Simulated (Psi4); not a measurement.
# GaF3 (SMILES [F][Ga]([F])[F]) at r2SCAN/aug-cc-pVDZ

Aim: the vertical ionisation energy of GaF3 at r2SCAN/aug-cc-pVDZ, from 2 runs. 

Program for the calculation: Psi4 1.11.

3 further runs of the same task are left out: 3 set aside as unsound or not needed.

## Step 1: The system as given

GaF3 has 4 atoms, charge 0, and is taken as a singlet. SMILES: `[F][Ga]([F])[F]`. The shape comes from GFN2-xTB, which is rough for such elements, and wasn't checked as a minimum.

Bond lengths: Ga1–F2 1.732 Å, Ga1–F3 1.732 Å, Ga1–F4 1.732 Å. Angles: F2–Ga1–F3 119.9°, F2–Ga1–F4 120.1°, F3–Ga1–F4 120.1°.

## Step 2: The energy at r2SCAN/aug-cc-pVDZ

f3ga.xyz reads:

```xyz
4
F3Ga
Ga    -0.000550    -0.000780    -0.000110
F      1.731690    -0.026300     0.013140
F     -0.840770     1.514130    -0.017200
F     -0.890370    -1.487050     0.004170
```

calc.py reads:

```python
import psi4

psi4.set_memory('1600 MB')
psi4.set_num_threads(1)
psi4.core.set_output_file('f3ga.out', False)

with open('f3ga.xyz') as f:
    atoms = ''.join(f.readlines()[2:])
mol = psi4.geometry('0 1\n' + atoms + 'symmetry c1')

psi4.set_options({
    'basis': 'aug-cc-pVDZ',
    'puream': True,
    'e_convergence': 1e-09,
    'd_convergence': 1e-08,
    'scf_type': 'pk',
    'dft_radial_points': 99,
    'dft_spherical_points': 590,
})

e_tot = psi4.energy("r2scan")
print('E =', round(e_tot, 9))
for k, v in sorted(psi4.core.scalar_variables().items()):
    print(f'{k:45s} {v:18.10f}')
```

Run with:

```sh
$ python calc.py
```

f3ga.out, cut to the lines that bear on the results:

```text
[...]
  Running in c1 symmetry.
[...]
  Nuclear repulsion =  298.526206855019609
[...]
  Multiplicity = 1
[...]
  Nalpha       = 29
  Nbeta        = 29
[...]
    Number of basis functions: 105
[...]
   @RKS iter   1: -2223.77995396473898   -3.15361e+00   1.08157e-02 DIIS/ADIIS
[...]
   @RKS iter  10: -2224.37695013665416   -5.91172e-12   1.63219e-09 DIIS
[...]
    Orbital Energies [Eh]
    ---------------------
    Doubly Occupied:
       1A   -372.110953     2A    -45.854338     3A    -40.581104
       4A    -40.575392     5A    -40.575383     6A    -24.519129
       7A    -24.518929     8A    -24.518901     9A     -5.553014
      10A     -3.824886    11A     -3.812611    12A     -3.812594
      13A     -1.150541    14A     -1.142993    15A     -1.142863
      16A     -0.859130    17A     -0.859123    18A     -0.858339
      19A     -0.846672    20A     -0.846645    21A     -0.495373
      22A     -0.433462    23A     -0.433312    24A     -0.406698
      25A     -0.383682    26A     -0.383541    27A     -0.381264
      28A     -0.381241    29A     -0.376179
[...]
  @RKS Final Energy: -2224.37695013665416
   => Energetics <=
    Nuclear Repulsion Energy =            298.5262068550196091
    One-Electron Energy =               -3695.9075310705520678
    Two-Electron Energy =                1279.3935353533890975
    DFT Exchange-Correlation Energy =    -106.3891612745108830
    Empirical Dispersion Energy =           0.0000000000000000
    VV10 Nonlocal Energy =                  0.0000000000000000
    Total Energy =                      -2224.3769501366541590
[...]
 Multipole Moments:
 ------------------------------------------------------------------------------------
     Multipole            Electronic (a.u.)      Nuclear  (a.u.)        Total (a.u.)
 ------------------------------------------------------------------------------------
 L = 1.  Multiply by 2.5417464519 to convert [e a0] to [Debye]
 Dipole X            :         -0.0033273            0.0010360           -0.0022913
 Dipole Y            :         -0.0046584            0.0014693           -0.0031891
 Dipole Z            :         -0.0005779            0.0002072           -0.0003707
 Magnitude           :                                                    0.0039444
[...]
```

The script printed:

```text
E = -2224.376950137
CURRENT ENERGY                                  -2224.3769501367
CURRENT REFERENCE ENERGY                        -2224.3769501367
DD SOLVATION ENERGY                                 0.0000000000
DFT FUNCTIONAL TOTAL ENERGY                     -2224.3769501367
DFT TOTAL ENERGY                                -2224.3769501367
DFT VV10 ENERGY                                     0.0000000000
DFT XC ENERGY                                    -106.3891612745
GRID ELECTRONS ALPHA                               29.0000018149
GRID ELECTRONS BETA                                29.0000018149
GRID ELECTRONS TOTAL                               58.0000036298
NUCLEAR REPULSION ENERGY                          298.5262068550
ONE-ELECTRON ENERGY                             -3695.9075310706
PCM POLARIZATION ENERGY                             0.0000000000
PE ENERGY                                           0.0000000000
SCF ITERATION ENERGY                            -2224.3769501367
SCF ITERATIONS                                     10.0000000000
SCF TOTAL ENERGY                                -2224.3769501367
TWO-ELECTRON ENERGY                              1279.3935353534
XC GRID RADIAL POINTS                              99.0000000000
XC GRID SPHERICAL POINTS                          590.0000000000
XC GRID TOTAL POINTS                           228585.0000000000
```

Wall time 40 s (1 thread of AMD EPYC 7R43 (Zen 3), shared host); peak memory 0.84 GiB.

## Step 3: The doublet cation: energy and forces at U-r2SCAN/aug-cc-pVDZ

f3ga.inp reads:

```
memory 1600 MB

molecule geom {
  1 2
  Ga
  F 1 r2
  F 1 r3 2 a3
  F 1 r4 3 a4 2 d4

  r2 = 1.732479
  r3 = 1.732401
  a3 = 119.86069
  r4 = 1.732281
  a4 = 120.077
  d4 = 179.98297
  symmetry c1
  no_reorient
  no_com
}

set basis aug-cc-pVDZ
set reference uks
set puream true
set e_convergence 1e-09
set d_convergence 1e-08
set scf_type pk
set dft_radial_points 99
set dft_spherical_points 590
set maxiter 200

e, wfn = gradient("r2scan", return_wfn=True)
oeprop(wfn, "MULLIKEN_CHARGES", "WIBERG_LOWDIN_INDICES", "LOWDIN_CHARGES")
```

Run with:

```sh
$ psi4 -i f3ga.inp -o f3ga.out -n 1
```

f3ga.out, cut to the lines that bear on the results:

```text
[...]
  Running in c1 symmetry.
[...]
  Nuclear repulsion =  298.526183074331300
[...]
  Multiplicity = 2
[...]
  Nalpha       = 29
  Nbeta        = 28
[...]
    Number of basis functions: 105
[...]
   @UKS iter   1: -2223.23269194575232   -2.60634e+00   1.13556e-02 DIIS/ADIIS
[...]
   @UKS iter  23: -2223.86738211367447    1.36424e-12   2.13002e-09 DIIS
[...]
   @S^2 Observed:                7.543965897E-01
[...]
  @UKS Final Energy: -2223.86738211367447
   => Energetics <=
    Nuclear Repulsion Energy =            298.5261830743312998
    One-Electron Energy =               -3678.8900202907643688
    Two-Electron Energy =                1262.4639684087533169
    DFT Exchange-Correlation Energy =    -105.9675133059945580
    Empirical Dispersion Energy =           0.0000000000000000
    VV10 Nonlocal Energy =                  0.0000000000000000
    Total Energy =                      -2223.8673821136744664
[...]
 Multipole Moments:
 ------------------------------------------------------------------------------------
     Multipole            Electronic (a.u.)      Nuclear  (a.u.)        Total (a.u.)
 ------------------------------------------------------------------------------------
 L = 1.  Multiply by 2.5417464519 to convert [e a0] to [Debye]
 Dipole X            :          0.0005108           -0.0002098            0.0003009
 Dipole Y            :         -0.0020527            0.0014827           -0.0005701
 Dipole Z            :         -0.0012971            0.0010160           -0.0002811
 Magnitude           :                                                    0.0007032
[...]
  -Total Gradient:
     Atom            X                  Y                   Z
    ------   -----------------  -----------------  -----------------
       1        0.000002937308     0.000099157665     0.000050912460
       2       -0.000002072186     0.000054946839    -0.017606143541
       3       -0.000002030897    -0.015320811657     0.008773626516
       4        0.000002025076     0.015103947540     0.008743462927
[...]
```

Wall time 2.6 min (1 thread of AMD EPYC 7R43 (Zen 3), shared host); peak memory 0.85 GiB.

## Step 4: Results

At r2SCAN/aug-cc-pVDZ:

| quantity | value |
| --- | --- |
| singlet GaF3: total energy | -2224.37695 Eh |
| singlet GaF3: dipole moment | 0.01 D |
| singlet GaF3: HOMO energy | -10.24 eV |
| singlet GaF3: LUMO energy | -3.30 eV |
| singlet GaF3: HOMO–LUMO gap | 6.93 eV |
| doublet cation: total energy | -2223.86738 Eh |
| doublet cation: HOMO energy (highest over α and β) | -17.71 eV |
| doublet cation: LUMO energy (lowest over α and β) | -17.51 eV |
| doublet cation: ⟨S²⟩ | 0.754 |
| doublet cation: largest force on an atom | 0.908 eV/Å |
| vertical ionisation energy (to the doublet cation) | 13.866 eV |

In words: The vertical ionisation energy comes to 13.87 eV (1338 kJ/mol). The negative HOMO energy of the first species, 10.24 eV, lies 3.63 eV below that difference.
